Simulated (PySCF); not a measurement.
**C₆H₁₁P: runs on many settings**

Aim: see how C₆H₁₁P (`C#CP(C)C(C)C`) answers to the choice of functional, basis, grid and SCF options.

The runs use PySCF 2.14.0, with density-fitted response routines of our own; the level of theory stands in each step. All values are computed, except where a source is named. Atoms are numbered from 0 throughout.

**1. Starting geometry**

18 atoms, charge 0, multiplicity 1; geometry from: GFN2-xTB.

Bonds of the start (Å): C0–C1 1.20, C1–P2 1.77, P2–C3 1.86, P2–C4 1.89, C4–C5 1.53, C4–C6 1.52, C0–H7 1.05, C3–H8 1.09, C3–H9 1.09, C3–H10 1.09, C4–H11 1.10, C5–H12 1.09, C5–H13 1.09, C5–H14 1.09, C6–H15 1.09, C6–H16 1.09, C6–H17 1.09.

**2. Shielding tensors: PBE0/pcSseg-1**

What the job is given:

```
{"job": {"kind": "nmr", "xc": "PBE0", "basis": "pcSseg-1"}, "charge": 0, "multiplicity": 1}
C     -0.229670     2.850168     1.368146
C      0.212872     1.771202     1.075015
P      0.911904     0.167779     0.806675
C      2.060643     0.668677    -0.565479
C     -0.513448    -0.510312    -0.224434
C     -1.729824    -0.697449     0.676553
C     -0.109974    -1.832472    -0.867622
H     -0.625291     3.800305     1.582663
H      2.793608     1.364413    -0.160013
H      1.522953     1.149182    -1.381879
H      2.589201    -0.207719    -0.936718
H     -0.752484     0.221753    -1.006897
H     -2.579256    -1.060826     0.099529
H     -2.007032     0.244866     1.146488
H     -1.512571    -1.421090     1.460814
H      0.189694    -2.548677    -0.103821
H      0.718705    -1.699643    -1.560525
H     -0.948788    -2.253841    -1.420152
```

Method: GIAO PBE0/pcSseg-1 NMR shielding, non-relativistic, gas phase.

The run is started by

```sh
OMP_NUM_THREADS=1 python probes_run.py task.json out
```

The driver reads the jobs from task.json and runs them one after another.

Log:

```text
coarse grid: 14960 points
cycle   1  E = -575.9720487362  dE =  5.976e-01  |g| = 4.882e-01  |ddm| = 3.805e+00
cycle   2  E = -575.9656288700  dE =  6.420e-03  |g| = 5.135e-01  |ddm| = 9.907e-01
cycle   3  E = -576.0327153132  dE = -6.709e-02  |g| = 8.332e-02  |ddm| = 5.134e-01
cycle   4  E = -576.0338205751  dE = -1.105e-03  |g| = 4.959e-02  |ddm| = 9.755e-02
cycle   5  E = -576.0344081620  dE = -5.876e-04  |g| = 1.204e-02  |ddm| = 4.603e-02
cycle   6  E = -576.0344456820  dE = -3.752e-05  |g| = 2.933e-03  |ddm| = 1.499e-02
cycle   7  E = -576.0344477305  dE = -2.049e-06  |g| = 8.183e-04  |ddm| = 3.539e-03
final grid: 138272 points
cycle   8  E = -576.0803487485  dE = -4.252e-05  |g| = 9.075e-03  |ddm| = 4.617e-02
cycle   9  E = -576.0803417394  dE =  7.009e-06  |g| = 1.055e-02  |ddm| = 1.728e-02
cycle  10  E = -576.0803699206  dE = -2.818e-05  |g| = 8.409e-04  |ddm| = 9.858e-03
cycle  11  E = -576.0803700839  dE = -1.633e-07  |g| = 3.439e-04  |ddm| = 1.223e-03
cycle  12  E = -576.0803701062  dE = -2.223e-08  |g| = 1.808e-04  |ddm| = 3.708e-04
cycle  13  E = -576.0803701143  dE = -8.165e-09  |g| = 3.980e-05  |ddm| = 1.735e-04
cycle  14  E = -576.0803701147  dE = -3.788e-10  |g| = 8.306e-06  |ddm| = 4.540e-05
converged SCF energy = -576.0803701147

GIAO shielding tensors (ppm)
atom      isotropic    diamagn.    paramagn.     s11        s22        s33       span
  0 C       87.426     261.110    -173.684     10.438     21.826    230.014    219.576
  1 C       93.871     270.779    -176.908    -11.640     -3.950    297.202    308.841
  2 P      390.667     965.662    -574.995    346.041    379.880    446.079    100.038
  3 C      170.348     252.264     -81.916    159.960    163.911    187.174     27.214
  4 C      146.688     249.675    -102.987    132.599    144.678    162.787     30.189
  5 C      164.111     247.659     -83.549    150.908    155.239    186.186     35.279
  6 C      166.215     247.523     -81.308    155.180    156.698    186.765     31.585
  7 H       29.404      34.699      -5.295     24.525     24.650     39.036     14.511
  8 H       30.288      28.700       1.587     25.795     27.632     37.436     11.641
  9 H       30.271      31.172      -0.901     26.471     28.556     35.787      9.316
 10 H       30.494      30.355       0.139     25.609     28.459     37.413     11.803
 11 H       29.919      33.479      -3.559     27.521     28.565     33.671      6.150
 12 H       30.503      29.954       0.549     26.155     27.583     37.770     11.615
 13 H       29.808      30.900      -1.092     23.983     30.141     35.300     11.317
 14 H       30.857      30.131       0.726     27.464     28.548     36.560      9.096
 15 H       30.942      30.158       0.784     27.303     28.702     36.819      9.516
 16 H       30.493      30.884      -0.391     24.698     30.189     36.593     11.895
 17 H       30.456      29.658       0.798     25.990     27.657     37.722     11.733
```

It took 24 s on 1 thread of Arm Neoverse V1, shared host; peak memory 0.83 GiB.

Shifts follow as δ = σ(reference) − σ, with reference shieldings (ppm) from runs at the same level and on the same kind of geometry: ¹H TMS 31.72, ¹³C TMS 186.9, ³¹P H3PO4 318.4. The references are single molecules in the gas phase, so shifts against H2O, NH3, PH3, H3PO4 or CFCl3 are not on the usual liquid scales and can be off by tens of ppm. Atoms listed in one row are averaged.

```tsv
atoms	environment	σ (ppm)	δ (ppm)	δ scaled to CDCl3
C0	terminal alkyne carbon	87.4	99.5	95.2
C1	alkyne carbon	93.9	93.1	88.9
C4	sp3 CH bonded to P	146.7	40.2	37.4
C5, C6	methyl carbon	165.2	21.8	19.3
C3	methyl carbon bonded to P	170.3	16.6	14.3
H7	hydrogen on a terminal alkyne carbon	29.40	2.31	2.29
H11	hydrogen on an sp3 CH bonded to P	29.92	1.80	1.80
H8, H9, H10	hydrogen on a methyl carbon bonded to P	30.35	1.37	1.39
H12, H13, H14, H15, H16, H17	hydrogen on a methyl carbon	30.51	1.21	1.24
P2	phosphorus bonded to 3 C	390.7	-72.3	–
```

The scaled column applies a straight-line fit of computed shieldings to shifts measured in CDCl3 (root-mean-square error 0.16 ppm for H, 1.9 ppm for C).

Charges from the same density, by scheme (e):

```tsv
atoms	Mulliken	IAO	Hirshfeld	ESP fit
C0	-0.37	-0.23	-0.10	-0.59
C1	-0.03	-0.27	-0.11	0.27
P2	0.47	0.54	0.19	-0.24
C3	-0.46	-0.60	-0.16	-0.25
C4	-0.54	-0.25	-0.06	0.40
C5, C6	-0.22	-0.42	-0.12	-0.57
```

Mayer bond orders: C0–C1 2.60, C1–P2 0.86, P2–C3 0.99, P2–C4 0.94, C4–C5 1.03, C4–C6 1.02.

**3. Excited states and response: PBE0/def2-SVPD**

The job, as its differences from that of step 2:

```diff
@@ -1,2 +1,2 @@
-{"job": {"kind": "nmr", "xc": "PBE0", "basis": "pcSseg-1"}, "charge": 0, "multiplicity": 1}
+{"job": {"kind": "uv", "xc": "PBE0", "basis": "def2-SVPD", "nstates": 6, "ntriplets": 2}, "charge": 0, "multiplicity": 1}
 C     -0.229670     2.850168     1.368146
```

With the program's defaults for keys left out, this is: TDDFT PBE0/def2-SVPD, vertical, gas phase, core orbitals frozen in the response.

Log:

```text
coarse grid: 14960 points
cycle   1  E = -575.7274281043  dE =  5.380e-01  |g| = 4.595e-01  |ddm| = 7.665e+00
cycle   2  E = -575.7200342039  dE =  7.394e-03  |g| = 4.899e-01  |ddm| = 2.019e+00
cycle   3  E = -575.7837152683  dE = -6.368e-02  |g| = 8.925e-02  |ddm| = 8.787e-01
cycle   4  E = -575.7851115985  dE = -1.396e-03  |g| = 4.995e-02  |ddm| = 2.165e-01
cycle   5  E = -575.7857199736  dE = -6.084e-04  |g| = 1.191e-02  |ddm| = 8.219e-02
cycle   6  E = -575.7857592659  dE = -3.929e-05  |g| = 2.785e-03  |ddm| = 2.733e-02
cycle   7  E = -575.7857611851  dE = -1.919e-06  |g| = 7.329e-04  |ddm| = 7.233e-03
final grid: 138272 points
cycle   8  E = -575.8614346911  dE = -4.862e-05  |g| = 8.896e-03  |ddm| = 1.489e-01
cycle   9  E = -575.8614279779  dE =  6.713e-06  |g| = 1.025e-02  |ddm| = 3.145e-02
cycle  10  E = -575.8614557297  dE = -2.775e-05  |g| = 8.127e-04  |ddm| = 1.477e-02
cycle  11  E = -575.8614559007  dE = -1.710e-07  |g| = 3.012e-04  |ddm| = 2.289e-03
cycle  12  E = -575.8614559172  dE = -1.642e-08  |g| = 1.731e-04  |ddm| = 7.225e-04
cycle  13  E = -575.8614559248  dE = -7.586e-09  |g| = 4.647e-05  |ddm| = 3.284e-04
cycle  14  E = -575.8614559253  dE = -5.396e-10  |g| = 9.047e-06  |ddm| = 1.120e-04
converged SCF energy = -575.8614559253

Static polarisability (au): isotropic 97.741, principal 77.697 97.429 118.096

Singlet excitations
state   eV       nm        f      main configurations
  1   5.3743    230.7   0.02191   H->L 0.91
  2   5.8788    210.9   0.08104   H->L+1 0.80, H-1->L 0.14
  3   6.5203    190.2   0.01527   H-1->L+1 0.75
  4   6.5595    189.0   0.01308   H->L+2 0.70, H-1->L 0.10
  5   6.8300    181.5   0.05153   H->L+3 0.58, H-2->L 0.17
  6   6.9573    178.2   0.11056   H->L+4 0.34, H-1->L 0.18, H->L+3 0.10

Triplet excitations (Tamm-Dancoff, eV): 4.7030 4.7849
```

Run time: 37 s. Hardware: 1 thread of Arm Neoverse V1, shared host; peak memory 0.92 GiB.

The orbitals next to the gap, with their largest atomic shares:

```tsv
orbital	eV	atoms
HOMO−3	-9.14	P2 17 %, C4 14 %, C1 14 %
HOMO−2	-8.63	C1 36 %, C0 30 %, P2 14 %
HOMO−1	-7.94	C0 34 %, C1 32 %, P2 7 %
HOMO	-6.69	P2 46 %, C1 15 %, C0 14 %
LUMO	0.14	C0 24 %, C1 22 %, P2 18 %
LUMO+1	0.30	P2 23 %, C0 20 %, C1 18 %
LUMO+2	0.89	C0 13 %, C5 12 %, C6 10 %
```

With each of the 6 states as a Gaussian band of 0.4 eV half-width at 1/e, the curve within the window shown has maxima at 212 nm (ε 3,500), 180 nm (ε 6,900) L/(mol cm). Beyond the last state computed it falls off for lack of states. The curve at chosen wavelengths:

(nm, ε (L/mol/cm)): (171, 3263), (175, 5535), (178, 6670), (182, 6769), (185, 5935), (189, 4375), (192, 3365), (196, 2619), (199, 2539), (203, 2868), (206, 3218), (210, 3524), (213, 3526), (217, 3233), (220, 2875), (224, 2345), (227, 1972), (231, 1542), (234, 1269), (238, 959), (241, 761), (245, 537), (248, 401), (252, 259), (255, 181), (259, 107)

Further results of this job:

```tsv
property	computed
dipole moment (D)	1.40
polarisability (Å³)	14.48
HOMO–LUMO gap (eV)	6.83
−ε(HOMO) (eV)	6.69
```

**4. NMR shieldings: wB97X/ANO-RCC-VDZP**

The job, as its differences from that of step 3:

```diff
@@ -1,2 +1,2 @@
-{"job": {"kind": "uv", "xc": "PBE0", "basis": "def2-SVPD", "nstates": 6, "ntriplets": 2}, "charge": 0, "multiplicity": 1}
+{"job": {"kind": "nmr", "xc": "wB97X", "basis": "ANO-RCC-VDZP", "pop": true}, "charge": 0, "multiplicity": 1}
 C     -0.229670     2.850168     1.368146
```

Level: GIAO wB97X/ANO-RCC-VDZP NMR shielding, non-relativistic, gas phase.

Log:

```text
coarse grid: 14960 points
cycle   1  E = -576.3392752627  dE =  8.955e-01  |g| = 3.045e-01  |ddm| = 5.666e+00
cycle   2  E = -576.3656176817  dE = -2.634e-02  |g| = 1.385e-01  |ddm| = 4.115e-01
cycle   3  E = -576.3707381091  dE = -5.120e-03  |g| = 3.644e-02  |ddm| = 1.761e-01
cycle   4  E = -576.3711882549  dE = -4.501e-04  |g| = 1.045e-02  |ddm| = 6.013e-02
cycle   5  E = -576.3712165118  dE = -2.826e-05  |g| = 5.129e-03  |ddm| = 1.590e-02
cycle   6  E = -576.3712238277  dE = -7.316e-06  |g| = 1.431e-03  |ddm| = 6.148e-03
final grid: 138272 points
cycle   7  E = -576.3735282374  dE = -9.326e-05  |g| = 3.396e-03  |ddm| = 6.254e-02
cycle   8  E = -576.3735311737  dE = -2.936e-06  |g| = 1.977e-03  |ddm| = 5.615e-03
cycle   9  E = -576.3735320233  dE = -8.495e-07  |g| = 7.792e-04  |ddm| = 2.100e-03
cycle  10  E = -576.3735321575  dE = -1.342e-07  |g| = 3.789e-04  |ddm| = 9.598e-04
cycle  11  E = -576.3735321960  dE = -3.856e-08  |g| = 4.439e-05  |ddm| = 4.000e-04
cycle  12  E = -576.3735321970  dE = -9.672e-10  |g| = 1.566e-05  |ddm| = 1.110e-04
converged SCF energy = -576.3735321970

GIAO shielding tensors (ppm)
atom      isotropic    diamagn.    paramagn.     s11        s22        s33       span
  0 C       99.465     262.395    -162.930     27.279     38.645    232.470    205.191
  1 C      104.317     256.266    -151.949      2.611     10.062    300.277    297.666
  2 P      437.189     980.068    -542.879    393.470    429.245    488.852     95.382
  3 C      176.655     239.913     -63.257    166.216    170.656    193.094     26.878
  4 C      154.313     242.110     -87.798    140.883    152.600    169.454     28.571
  5 C      171.584     238.804     -67.220    158.731    163.630    192.392     33.661
  6 C      173.512     238.807     -65.295    163.469    164.288    192.779     29.311
  7 H       28.946      34.384      -5.438     23.683     23.936     39.219     15.536
  8 H       30.510      28.447       2.064     26.119     27.884     37.527     11.409
  9 H       30.504      31.270      -0.767     26.842     28.923     35.745      8.904
 10 H       30.681      30.039       0.642     25.931     28.780     37.331     11.400
 11 H       30.125      34.439      -4.314     27.873     28.563     33.938      6.066
 12 H       30.727      29.894       0.834     26.382     28.005     37.795     11.413
 13 H       30.015      31.184      -1.170     24.232     30.412     35.399     11.167
 14 H       31.010      30.318       0.693     27.645     28.645     36.741      9.097
 15 H       31.114      30.334       0.780     27.484     28.862     36.996      9.511
 16 H       30.686      31.321      -0.635     24.958     30.474     36.626     11.668
 17 H       30.668      29.661       1.007     26.214     28.074     37.716     11.501
```

Run time: 62 s. Hardware: 1 thread of Arm Neoverse V1, shared host; peak memory 0.85 GiB.

This run: δ C0 93.2, C1 88.3, C4 38.3, C5 20.1, H7 2.92, H11 1.74 ppm (means over like atoms).

(Continued in part 2 of 2.)
